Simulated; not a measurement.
# C₆MoO₆: energies up the ladder

The task here is to estimate one member of a computed series from the others.

Program: an electronic-structure code. Level of theory: the levels named in each step. These are calculated values, not measurements.

### The structure to begin with

Bond lengths: C1–O2 1.135 Å, C3–O4 1.135 Å, C5–O6 1.135 Å, C7–O8 1.135 Å, C9–O10 1.135 Å, C11–O12 1.135 Å, C1–Mo13 1.980 Å, C3–Mo13 1.980 Å, C5–Mo13 1.980 Å, C7–Mo13 1.980 Å, C9–Mo13 1.980 Å, C11–Mo13 1.980 Å. Angles (14 of 21 angles, heavy atoms first): O2–C1–Mo13 180.0°, O4–C3–Mo13 180.0°, O6–C5–Mo13 180.0°, O8–C7–Mo13 180.0°, O10–C9–Mo13 180.0°, O12–C11–Mo13 180.0°, C1–Mo13–C3 180.0°, C1–Mo13–C5 90.0°, C1–Mo13–C7 90.0°, C1–Mo13–C9 90.0°, C1–Mo13–C11 90.0°, C3–Mo13–C5 90.0°, C3–Mo13–C7 90.0°, C3–Mo13–C9 90.0°.

Structure file:

```xyz
13

C     1.1841    0.2281    1.5701
O     1.8627    0.3588    2.4699
C    -1.1841   -0.2281   -1.5701
O    -1.8627   -0.3588   -2.4699
C    -0.3189   -1.8850    0.5143
O    -0.5017   -2.9652    0.8091
C    -1.5542    0.5605    1.0907
O    -2.4449    0.8818    1.7158
C     0.3189    1.8850   -0.5143
O     0.5017    2.9652   -0.8091
C     1.5542   -0.5605   -1.0907
O     2.4449   -0.8818   -1.7158
Mo    0.0000    0.0000    0.0000
```

Set-up of the first run:

input.yaml reads:

```yaml
crystal:
  periodic: [false, false, false]
  atoms:
    - { symbol: C, position_ang: [1.18411, 0.22805, 1.57009] }
    - { symbol: O, position_ang: [1.86271, 0.35875, 2.46991] }
    - { symbol: C, position_ang: [-1.18411, -0.22805, -1.57009] }
    - { symbol: O, position_ang: [-1.86271, -0.35875, -2.46991] }
    - { symbol: C, position_ang: [-0.31892, -1.88496, 0.51431] }
    - { symbol: O, position_ang: [-0.50169, -2.96523, 0.80905] }
    - { symbol: C, position_ang: [-1.55419, 0.56054, 1.09069] }
    - { symbol: O, position_ang: [-2.44488, 0.88179, 1.71576] }
    - { symbol: C, position_ang: [0.31892, 1.88496, -0.51431] }
    - { symbol: O, position_ang: [0.50169, 2.96523, -0.80905] }
    - { symbol: C, position_ang: [1.55419, -0.56055, -1.09069] }
    - { symbol: O, position_ang: [2.44489, -0.88179, -1.71576] }
    - { symbol: Mo, position_ang: [0.0, 0.0, 0.0] }
basis:
  gaussian: { orbitals: def2-SVPD }
hamiltonian:
  xc: pbe
  dispersion: d4
relax:
  f_tol: 0.03
  max_steps: 200
```

The run is started by

```sh
> dft run input.yaml --threads 8 --pin off --max-ram 22528MiB --backend cpu --events-out ev --progress --plain --runs-dir out
```

Among the steps run: A rough first relaxation, PBE-D4/def2-SVPD; Relaxation, PBE0-D4/def2-TZVPD; Relaxation, PBE0-D4/def2-SVPD; Frequencies, PBE0-D4/def2-SVPD; Single point, PBE-D4/def2-TZVPPD; Single point, r2SCAN-D4/def2-TZVPPD; Single point, B3LYP-D4/def2-TZVPPD; Single point, wB97M-V/def2-TZVPPD; Single point, PBE0-D4/def2-TZVPPD; Single point, LDA/def2-TZVPPD; Single point, PBE0-D4/def2-SVPD; Single point, PBE-D4/def2-SVPD; The anion of multiplicity 2 at the same geometry, PBE0-D4/def2-TZVPPD; The anion of multiplicity 2 at the same geometry, PBE-D4/def2-TZVPPD; The anion of multiplicity 2 at the same geometry, r2SCAN-D4/def2-TZVPPD; The anion of multiplicity 2 at the same geometry, B3LYP-D4/def2-TZVPPD; The anion of multiplicity 2 at the same geometry, wB97M-V/def2-TZVPPD.

One of the session's tables, all rows but one given; the rest of the session is left out.

It belongs to the step «Vertical electron affinity». 

```
                level  vertical electron affinity (eV)  from wB97M-V/def2-TZVPPD (eV)
  PBE0-D4/def2-TZVPPD                                ?                              ?
   PBE-D4/def2-TZVPPD                            0.505                         +0.618
r2SCAN-D4/def2-TZVPPD                            0.455                         +0.568
 B3LYP-D4/def2-TZVPPD                            0.411                         +0.524
  wB97M-V/def2-TZVPPD                           -0.112                         -0.000
```

**Question.** Estimate the row for PBE0-D4/def2-TZVPPD.

**Answer.** vertical electron affinity (eV): 0.314; from wB97M-V/def2-TZVPPD (eV): +0.426. In the column «vertical electron affinity (eV)» it lies between wB97M-V/def2-TZVPPD (-0.112) and B3LYP-D4/def2-TZVPPD (0.411).

Run times: 17 timed runs behind this (inputs of 13 atoms) needed 4.2 s to 44 min of wall time each (median 36 s), on 8 threads of Arm Neoverse V1. Among them: PBE-D4/def2-SVPD single point, 4.2 s; PBE0-D4/def2-SVPD single point, 5.7 s; PBE0-D4/def2-TZVPPD single point, 13 s; r2SCAN-D4/def2-TZVPPD single point, 15 s; wB97M-V/def2-TZVPPD single point, 37 s; PBE0-D4/def2-SVPD vibrational analysis, 99 s. Each time covers all that its run computed. The hosts were shared with other jobs. The program was a development build.
